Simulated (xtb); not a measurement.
# One shape, several levels: [K2H2]+ ((KH)2 ring)

We compute a comparison of 3 runs (GFN2-xTB, GFN0-xTB, GFN1-xTB) of [K2H2]+ ((KH)2 ring). 

The results are computed with xtb 6.7.1.

3 further runs of the same task are left out: 3 set aside as unsound or not needed.

## Step 1: The molecule

[K2H2]+: 4 atoms, total charge +1, spin state doublet. The shape comes from GFN2-xTB, which is rough for such elements, and wasn't checked as a minimum. That shape belongs to the parent species and isn't relaxed for this state.

Bond lengths: K1–H2 2.287 Å, H2–K3 2.110 Å, K1–H4 2.110 Å, K3–H4 2.287 Å. Angles: K1–H2–K3 96.8°, K1–H4–K3 96.8°, H2–K1–H4 83.2°, H2–K3–H4 83.2°.

## Step 2: Energy and gradient at GFN2-xTB (run 1)

Contents of .CHRG:

```
1
```

Contents of .UHF:

```
1
```

Contents of mol.xyz:

```xyz
4
(KH)2 ring
K      1.003940     0.840360     0.997210
H      0.054630     0.983470    -1.078960
K     -1.004310    -0.840230    -0.997010
H     -0.054260    -0.983600     1.078760
```

Run with:

```sh
$ xtb mol.xyz --json --grad > mol.out
```

Standard output:

```text
* xtb version 6.7.1
[...]
          :  # basis functions                  10          :
[...]
          :  # electrons                         3          :
[...]
          :  Hamiltonian                  GFN2-xTB          :
[...]
          :  net charge                          1          :
          :  unpaired electrons                  1          :
[...]
   *** convergence criteria satisfied after 9 iterations ***
[...]
         ::                     SUMMARY                     ::
         :::::::::::::::::::::::::::::::::::::::::::::::::::::
         :: total energy              -1.012879644300 Eh    ::
         :: gradient norm              0.028760535256 Eh/a0 ::
         :: HOMO-LUMO gap              4.105944137897 eV    ::
         ::.................................................::
         :: SCC energy                -1.024802298326 Eh    ::
         :: -> isotropic ES            0.143421371368 Eh    ::
         :: -> anisotropic ES         -0.001010125972 Eh    ::
         :: -> anisotropic XC          0.001420860856 Eh    ::
         :: -> dispersion             -0.001035008820 Eh    ::
         :: repulsion energy           0.011922654027 Eh    ::
         :: add. restraining           0.000000000000 Eh    ::
         :: total charge               1.000000000000 e     ::
         :::::::::::::::::::::::::::::::::::::::::::::::::::::
[...]
         2        1.0000           -0.5388022             -14.6616 (HOMO)
         3                         -0.3879115             -10.5556 (LUMO)
[...]
          | TOTAL ENERGY               -1.012879644300 Eh   |
          | GRADIENT NORM               0.028760535256 Eh/α |
          | HOMO-LUMO GAP               4.105944137897 eV   |
           -------------------------------------------------
[...]
```

Standard error:

```text
normal termination of xtb
```

Run time: 0.039 s. Hardware: 1 thread of Intel Xeon Platinum 8375C at 2.90GHz (Ice Lake), shared host.

## Step 3: Energy and gradient at GFN0-xTB (run 2)

.CHRG is that of step 2.

.UHF is that of step 2.

Contents of in.coord:

```
$coord angs
     1.0039400     0.8403600     0.9972100  K
     0.0546300     0.9834700    -1.0789600  H
    -1.0043100    -0.8402300    -0.9970100  K
    -0.0542600    -0.9836000     1.0787600  H
$end
```

Run with:

```sh
$ xtb in.coord --gfn 0 --grad --json > xtb.out
```

Standard output:

```text
* xtb version 6.7.1
[...]
          :  # basis functions                  12          :
[...]
          :  # electrons                         3          :
[...]
 Zeroth order Hamiltonian       ...        0 min,  0.000 sec ( 13.719%)
[...]
         ::                     SUMMARY                     ::
         :::::::::::::::::::::::::::::::::::::::::::::::::::::
         :: total energy              -0.488576505576 Eh    ::
         :: gradient norm              0.022770459017 Eh/a0 ::
         :: HOMO-LUMO gap              5.682864537717 eV    ::
         ::.................................................::
         :: H0 energy                 -1.515616055861 Eh    ::
         :: repulsion energy           0.005959850624 Eh    ::
         :: electrostat energy         1.021508515578 Eh    ::
         :: -> Gsolv                   0.000000000000 Eh    ::
         ::    -> Gsasa                0.000000000000 Eh    ::
         ::    -> Gshift               0.000000000000 Eh    ::
         :: dispersion energy         -0.000428815917 Eh    ::
         :: short-range corr.          0.000000000000 Eh    ::
         :: add. restraining           0.000000000000 Eh    ::
         :: total charge               1.000000000000 e     ::
         :::::::::::::::::::::::::::::::::::::::::::::::::::::
[...]
         2        1.0000           -0.4747948             -12.9198 (HOMO)
         3                         -0.2659533              -7.2370 (LUMO)
[...]
          | TOTAL ENERGY               -0.488576505576 Eh   |
          | GRADIENT NORM               0.022770459017 Eh/α |
          | HOMO-LUMO GAP               5.682864537717 eV   |
           -------------------------------------------------
[...]
```

Standard error:

```text
normal termination of xtb
```

Run time: 0.042 s. Hardware: 1 thread of Intel Xeon Platinum 8375C at 2.90GHz (Ice Lake), shared host.

## Step 4: Energy and forces at GFN1-xTB (run 3)

in.coord is that of step 3.

Run with:

```sh
$ xtb in.coord --chrg 1 -u 1 --gfn 1 --grad > in.out 2> xtb.err
```

Standard output:

```text
* xtb version 6.7.1
[...]
          :  # basis functions                  12          :
[...]
          :  # electrons                         3          :
[...]
          :  Hamiltonian                  GFN1-xTB          :
[...]
          :  net charge                          1          :
          :  unpaired electrons                  1          :
[...]
   *** convergence criteria satisfied after 8 iterations ***
[...]
         ::                     SUMMARY                     ::
         :::::::::::::::::::::::::::::::::::::::::::::::::::::
         :: total energy              -1.318143268550 Eh    ::
         :: gradient norm              0.036732042024 Eh/a0 ::
         :: HOMO-LUMO gap              6.522458846636 eV    ::
         ::.................................................::
         :: SCC energy                -1.327771780851 Eh    ::
         :: -> electrostatic           0.073174339323 Eh    ::
         :: repulsion energy           0.010232360525 Eh    ::
         :: dispersion energy         -0.000603848224 Eh    ::
         :: halogen bond corr.         0.000000000000 Eh    ::
         :: add. restraining           0.000000000000 Eh    ::
         :: total charge               1.000000000000 e     ::
         :::::::::::::::::::::::::::::::::::::::::::::::::::::
[...]
         2        1.0000           -0.5835731             -15.8798 (HOMO)
         3                         -0.3438771              -9.3574 (LUMO)
[...]
          | TOTAL ENERGY               -1.318143268550 Eh   |
          | GRADIENT NORM               0.036732042024 Eh/α |
          | HOMO-LUMO GAP               6.522458846636 eV   |
           -------------------------------------------------
[...]
```

Standard error:

```text
normal termination of xtb
```

It took 0.043 s on 1 thread of Intel Xeon Platinum 8375C at 2.90GHz (Ice Lake), shared host.

## Step 5: All runs side by side

```tsv
run	level	energy (Eh)	HOMO energy (eV)	LUMO energy (eV)	dispersion energy (kJ/mol)	wall time
1	GFN2-xTB	-1.012880	-14.66	-10.56	-2.72	0.039 s
2	GFN0-xTB	-0.488577	-12.92	-7.24	-1.13	0.042 s
3	GFN1-xTB	-1.318143	-15.88	-9.36	-1.59	0.043 s
```

## Step 6: Summary of results

| quantity | value |
| --- | --- |
| run 3: total energy | -1.31814 Eh |
| run 3: HOMO energy (partly filled) | -15.88 eV |
| run 3: LUMO energy | -9.36 eV |
| run 3: dispersion energy | -1.59 kJ/mol |
| run 3: largest force on an atom | 1.325 eV/Å |

**Reading.** Force-field and semi-empirical energies have zeros of their own, so their totals don't compare. All runs together took 0.12 s, the longest 0.043 s.
